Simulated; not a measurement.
# SnBiO4: what a guessed cell relaxes into, part 3 of 3

Aim: relax a trial structure of SnBiO4 and see where it ends.

DFT PBE, scalar-relativistic, plane waves, PAW.

## 4. Relaxation on the finer mesh

The end of the coarse run is made exact in the group found at a tolerance of 0.06 Å and reduced to its primitive cell.

input.yaml reads:

```yaml
crystal:
  lattice:
    - [4.655967958, 0.0, 0.0]
    - [0.0, 4.655967958, 0.0]
    - [0.0, 0.0, 4.0233310217]
  atoms:
    - { symbol: Sn, position: [0.0, 0.0, 0.5] }
    - { symbol: Bi, position: [0.5, 0.5, 0.5] }
    - { symbol: O, position: [0.0, 0.5, 0.5] }
    - { symbol: O, position: [0.5, 0.0, 0.5] }
    - { symbol: O, position: [0.5, 0.5, 0.0] }
    - { symbol: O, position: [0.0, 0.0, 0.0] }
basis:
  ecutwfc: 420
kpoints:
  mp_grid: { grid: [8, 8, 10] }
hamiltonian:
  xc: pbe
scf:
  occupations: { method: gaussian, width: 0.1 }
output:
  forces: true
  stress: true
  eigenvalues: true
relax:
  adjacent_minimum: "off"
  f_tol: 0.01
  max_steps: 80
  cell: { stress_tol: 0.05 }
```

Launch:

```console
$ dft run input.yaml --threads 1 --pin off --max-ram 2560MiB --backend cpu --events-out ev --progress --plain --runs-dir out
```

Standard output, shortened:

```text
Warning: RAYON_NUM_THREADS=1 ignored (pool sized by the plan → 1); use --threads N
[...]
Pseudopotentials: kind: paw
Pseudopotential: Sn, paw, valence charge 14, recommended cutoff 420 eV (normal), Sn.paw
Pseudopotential: Bi, paw, valence charge 15, recommended cutoff 420 eV (normal), Bi.paw
Pseudopotential: O, paw, valence charge 6, recommended cutoff 420 eV (normal), O.paw
Functional definition: PBE
[...]
Crystal: 6 atoms, lattice volume = 87.218 Å³
[...]
  cell:  # Å, volume = 87.1344 Å³
    - [4.657598922432798, 1.2637521534758084e-35, 0.0]
    - [1.2637521534758084e-35, 4.657598922432798, 0.0]
    - [0.0, 0.0, 4.016662242452595]
  atoms:
    - { symbol: Sn, position: [2.4573790995156156e-37, 0.0, 0.5] }
    - { symbol: Bi, position: [0.5, 0.5, 0.5] }
    - { symbol: O, position: [-3.702900012968727e-38, 0.5, 0.5] }
    - { symbol: O, position: [0.5, -2.0197636434374904e-38, 0.5] }
    - { symbol: O, position: [0.5, 0.5, 0.0] }
    - { symbol: O, position: [5.38603638249998e-38, 1.0098818217187463e-38, 0.0] }
```

Run time: 60 s. Hardware: 1 thread of Arm Neoverse V2, shared host; peak memory 0.49 GiB.

Relaxation path:

| step | E - E(step 1) (eV/cell) | largest force component (eV/Å) | pressure (GPa) | volume (Å³) |
| --- | --- | --- | --- | --- |
| 1 | 0.0000 | 0.0000 | -0.22 | 87.22 |
| 2 | -0.0005 | 0.0000 | -0.06 | 87.19 |
| 3 | -0.0008 | 0.0000 | 0.02 | 87.13 |
| 4 | -0.0004 | 0.0000 | 0.01 | 87.13 |

Step 1 is the start. Step 4 repeats the geometry before it on a plane-wave basis chosen anew for that cell, so its energy need not be comparable with the rows above.

|  | before | after | change |
| --- | --- | --- | --- |
| a (Å) | 4.656 | 4.658 | 0.0 % |
| b (Å) | 4.656 | 4.658 | 0.0 % |
| c (Å) | 4.023 | 4.017 | -0.2 % |
| volume (Å³/atom) | 14.54 | 14.52 | -0.1 % |
| shortest distance (Å) | 2.012 | 2.008 | -0.2 % |
| space group (0.01 Å) | P4/mmm | P4/mmm | same |

Forces and stress were held to the start's 16 operations: a distortion of lower symmetry was not tested.

## 5. Changed: xc_grid 3

input.yaml: that of step 4 with these lines changed.

```diff
@@ -2,5 +2,5 @@
   lattice:
-    - [4.655967958, 0.0, 0.0]
-    - [0.0, 4.655967958, 0.0]
-    - [0.0, 0.0, 4.0233310217]
+    - [4.6575989224, 0.0, 0.0]
+    - [0.0, 4.6575989224, 0.0]
+    - [0.0, 0.0, 4.0166622425]
   atoms:
@@ -14,2 +14,3 @@
   ecutwfc: 420
+  xc_grid: 3
 kpoints:
@@ -22,8 +23,3 @@
   forces: true
+  eigenvalues: true
   stress: true
-  eigenvalues: true
-relax:
-  adjacent_minimum: "off"
-  f_tol: 0.01
-  max_steps: 80
-  cell: { stress_tol: 0.05 }
```

Launch:

```console
$ dft run input.yaml --threads 1 --pin off --max-ram 2560MiB --backend cpu --events-out ev --progress --plain --runs-dir out
```

Standard output, shortened:

```text
Warning: RAYON_NUM_THREADS=1 ignored (pool sized by the plan → 1); use --threads N
[...]
Pseudopotentials: kind: paw
Pseudopotential: Sn, paw, valence charge 14, recommended cutoff 420 eV (normal), Sn.paw
Pseudopotential: Bi, paw, valence charge 15, recommended cutoff 420 eV (normal), Bi.paw
Pseudopotential: O, paw, valence charge 6, recommended cutoff 420 eV (normal), O.paw
Functional definition: PBE
[...]
Crystal: 6 atoms, lattice volume = 87.134 Å³
[...]
  atom   3  O      0.00000000     0.00000000     0.00000000
  atom   4  O      0.00000000    -0.00000000    -0.00000000
  atom   5  O      0.00000000    -0.00000000    -0.00000000
  atom   6  O      0.00000000     0.00000000     0.00000000
[...]
--- Stress (GPa, compression-positive) ---
        0.020738       0.000000       0.000000
        0.000000       0.020738       0.000000
        0.000000       0.000000       0.002064
  P = ⅓ Tr σ = 0.0145 GPa (0.145 kbar)
--- Band table (eV; the first three rows and the last of 90) ---
[...]
```

Run time: 14 s. Hardware: 1 thread of Arm Neoverse V2, shared host; peak memory 0.49 GiB.

```tsv
run	ending	energy change	pressure (GPa)	gap (eV)	force (eV/Å)	cycles	time
step 4	converged	0	0.0	0.00	0.00	-	60 s
variant	converged	0.0 meV/atom	0.0	0.00	0.00	7	14 s
```

Changing the numerical grids hardly moves the energy: 0.0 meV/atom.

## 6. Results

The summary covers parts 1 to 3. Changes of volume or cell count from the first structure of part 1.

| quantity | value |
| --- | --- |
| symmetry at the end (tolerance 0.05 Å) | space group P4/mmm (No. 123) |
| conventional cell | a = 4.658 Å, b = 4.658 Å, c = 4.017 Å, α = 90.00°, β = 90.00°, γ = 90.00° |
| volume | 14.52 Å³/atom |
| energy over the elements (uncorrected; H, N, O, F and Cl as molecules), grey Sn | -0.77 eV/atom |
| gap on the mesh | none (metal) |

The symmetry goes from space group P-4m2 (No. 115) to space group P4/mmm (No. 123), and the volume per atom shrinks by 25.8 % from the first guess. A negative formation energy is needed for stability but isn't enough; other structures and compounds were not set against it here. No finished test with a distortion of lower symmetry is shown, so the end may be a saddle point. The runs treat Bi without spin-orbit coupling. Spin polarisation is off in the runs that give these values; a magnetic solution could lie lower.
